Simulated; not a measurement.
# CaF (SMILES [F][Ca]) at 5 levels

Aim: a comparison of 5 runs (U-r2SCAN/STO-3G, UB2PLYP/STO-3G, UB3LYP/STO-3G, UBLYP/STO-3G, UCCSDTQ/STO-3G) of CaF. 

The calculation is run with an electronic-structure code.

39 further runs of the same task are left out: 2 that didn't finish, 37 set aside as unsound or not needed.

**1. The structure to begin with**

CaF has 2 atoms, charge 0, and is taken as a doublet. SMILES: `[F][Ca]`. The Ca2–F1 distance was set to 3.706 Å, away from the relaxed value.

**2. The energy at U-r2SCAN/STO-3G (run 1)**

molecule.yaml

```yaml
crystal:
  periodic: [false, false, false]
  atoms:
    - {symbol: F, position_ang: [0.000000, 0.000000, -1.852950]}
    - {symbol: Ca, position_ang: [0.000000, 0.000000, 1.852950]}
basis:
  gaussian: {orbitals: STO-3G}
magnetization: {spin_polarized: true, initial_magnetization: 1}
hamiltonian: {xc: {name: r2SCAN}}
accuracy: high
```

On the command line:

```console
dft run molecule.yaml --threads 1 --pin off --max-ram 2610MiB --events-out events.jsonl --progress --plain --runs-dir runs
```

The program printed:

```text
Warning: RAYON_NUM_THREADS=1 ignored (pool sized by the plan → 1); use --threads N
Functional definition: r2SCAN
  name "r2SCAN"
  parameter k0 = 0.174
  parameter k1 = 0.065
  parameter a1 = 4.9479
  exchange = r2scan_x(k0 = k0, k1 = k1, a1 = a1)
  correlation = r2scan_c
331 factors; integrals over basis functions are off by at most 1.8e-7 eV
mean field evaluation 1: about -20916.2068 eV, gradient 1.2e1 eV
mean field evaluation 2: about -20605.5926 eV, gradient 2.8e1 eV
mean field evaluation 4: about -20906.9226 eV, gradient 4.8e1 eV
mean field evaluation 8: about -20924.1365 eV, gradient 2.4e-2 eV
mean field evaluation 16: about -20924.1336 eV, gradient 1.0e-2 eV
mean field evaluation 32: about -20924.1365 eV, gradient 2.4e-2 eV
mean field -20924.13388417 eV, -768.9477373560 hartree, gradient 2.9e-8 eV, S^2 0.754847; 6 other end points of the search recorded, 0 dependent functions left out
reference -20924.13388587 eV, -768.9477374183 hartree; 15, 14 occupied and 3, 4 virtual orbitals, 331 factors
Total energy: -20924.13388587 eV, -768.9477374183 hartree
```

It took 17 s on 1 thread of Arm Neoverse V1, shared host; peak memory 0.23 GiB.

**3. A single-point energy at UB2PLYP/STO-3G (run 2)**

job.yaml

```yaml
crystal:
  periodic: [false, false, false]
  atoms:
    - {symbol: F, position_ang: [0.000000, 0.000000, -1.852950]}
    - {symbol: Ca, position_ang: [0.000000, 0.000000, 1.852950]}
basis:
  gaussian:
    orbitals: STO-3G
hamiltonian:
  xc: {name: B2PLYP}
accuracy: high
correlation:
  frozen_orbitals: {Ca: 5, F: 1}
magnetization:
  spin_polarized: true
  initial_magnetization: 1
```

On the command line:

```console
dft run job.yaml --threads 1 --pin off --max-ram 2610MiB --events-out events.jsonl --progress --plain --runs-dir runs
```

The program printed, shortened:

```text
Warning: RAYON_NUM_THREADS=1 ignored (pool sized by the plan → 1); use --threads N
Functional definition: B2PLYP
  name "B2PLYP"
[...]
331 factors; integrals over basis functions are off by at most 1.8e-7 eV
[...]
mean field -20918.01026017 eV, -768.7226983246 hartree, gradient 8.6e-8 eV, S^2 0.750102; 4 other end points of the search recorded, 0 dependent functions left out
6 core orbitals not correlated: weight in the atoms' cores, before any rotation towards them, 1.000 or more for the frozen orbitals, at most 0.000 for the correlated occupied ones
reference -20918.01027679 eV, -768.7226989354 hartree; 9, 8 occupied and 3, 4 virtual orbitals, 331 factors
second order -0.72767284 eV of doubles, -0.00000000 eV of singles
Total energy: -20918.20674846 eV, -768.7299191359 hartree
```

Run time: 9.3 s. Hardware: 1 thread of Arm Neoverse V1, shared host; peak memory 0.13 GiB.

Runs 3 to 4 aren't shown in full; the table further down has their settings and results.

**4. A single-point energy at UCCSDTQ/STO-3G (run 5)**

Edit molecule.yaml of step 2 so:

```diff
@@ -8,3 +8,4 @@
 magnetization: {spin_polarized: true, initial_magnetization: 1}
-hamiltonian: {xc: {name: r2SCAN}}
+correlation: {method: ccsdtq, frozen_orbitals: {Ca: 5, F: 1}}
 accuracy: high
+scf: {omitted_lower_state_checks: [cluster_reference, increment]}
```

On the command line:

```console
dft run molecule.yaml --threads 1 --pin off --max-ram 2610MiB --events-out events.jsonl --progress --plain --runs-dir runs
```

The program printed:

```text
Warning: RAYON_NUM_THREADS=1 ignored (pool sized by the plan → 1); use --threads N
[... 23 lines left out ...]
6 core orbitals not correlated: weight in the atoms' cores, before any rotation towards them, 1.000 or more for the frozen orbitals, at most 0.000 for the correlated occupied ones
[... 63 lines left out ...]
Total energy: -20898.58229270 eV, -768.0087336889 hartree
Checks for a lower state left out: cluster_reference, increment
```

Run time: 83 s. Hardware: 1 thread of Arm Neoverse V1, shared host; peak memory 0.5 GiB.

**5. All runs side by side**

| run | level | frozen core orbitals | energy (Eh) | ⟨S²⟩ | wall time |
| --- | --- | --- | --- | --- | --- |
| 1 | U-r2SCAN/STO-3G | – | -768.947737 | 0.755 | 17 s |
| 2 | UB2PLYP/STO-3G | 6 | -768.729919 | 0.750 | 9.3 s |
| 3 | UB3LYP/STO-3G | – | -768.997811 | 0.751 | 7.5 s |
| 4 | UBLYP/STO-3G | – | -768.929757 | 0.752 | 6.3 s |
| 5 | UCCSDTQ/STO-3G | 6 | -768.008734 | 0.750 | 83 s |

**6. Summary of results**

```
                                          quantity          value
                               run 5: total energy  -768.00873 Eh
run 5: correlation energy (6 core orbitals frozen)      -33.0 mEh
          run 5: ⟨S²⟩ of the reference determinant          0.750
                              run 5: T1 diagnostic          0.001
```

In words: Totals of different functionals can't be ranked against each other. In runs 1, 2, 3, 4, 5 the basis is minimal, so the values are rough. All runs together took 2.1 min, the longest 83 s.
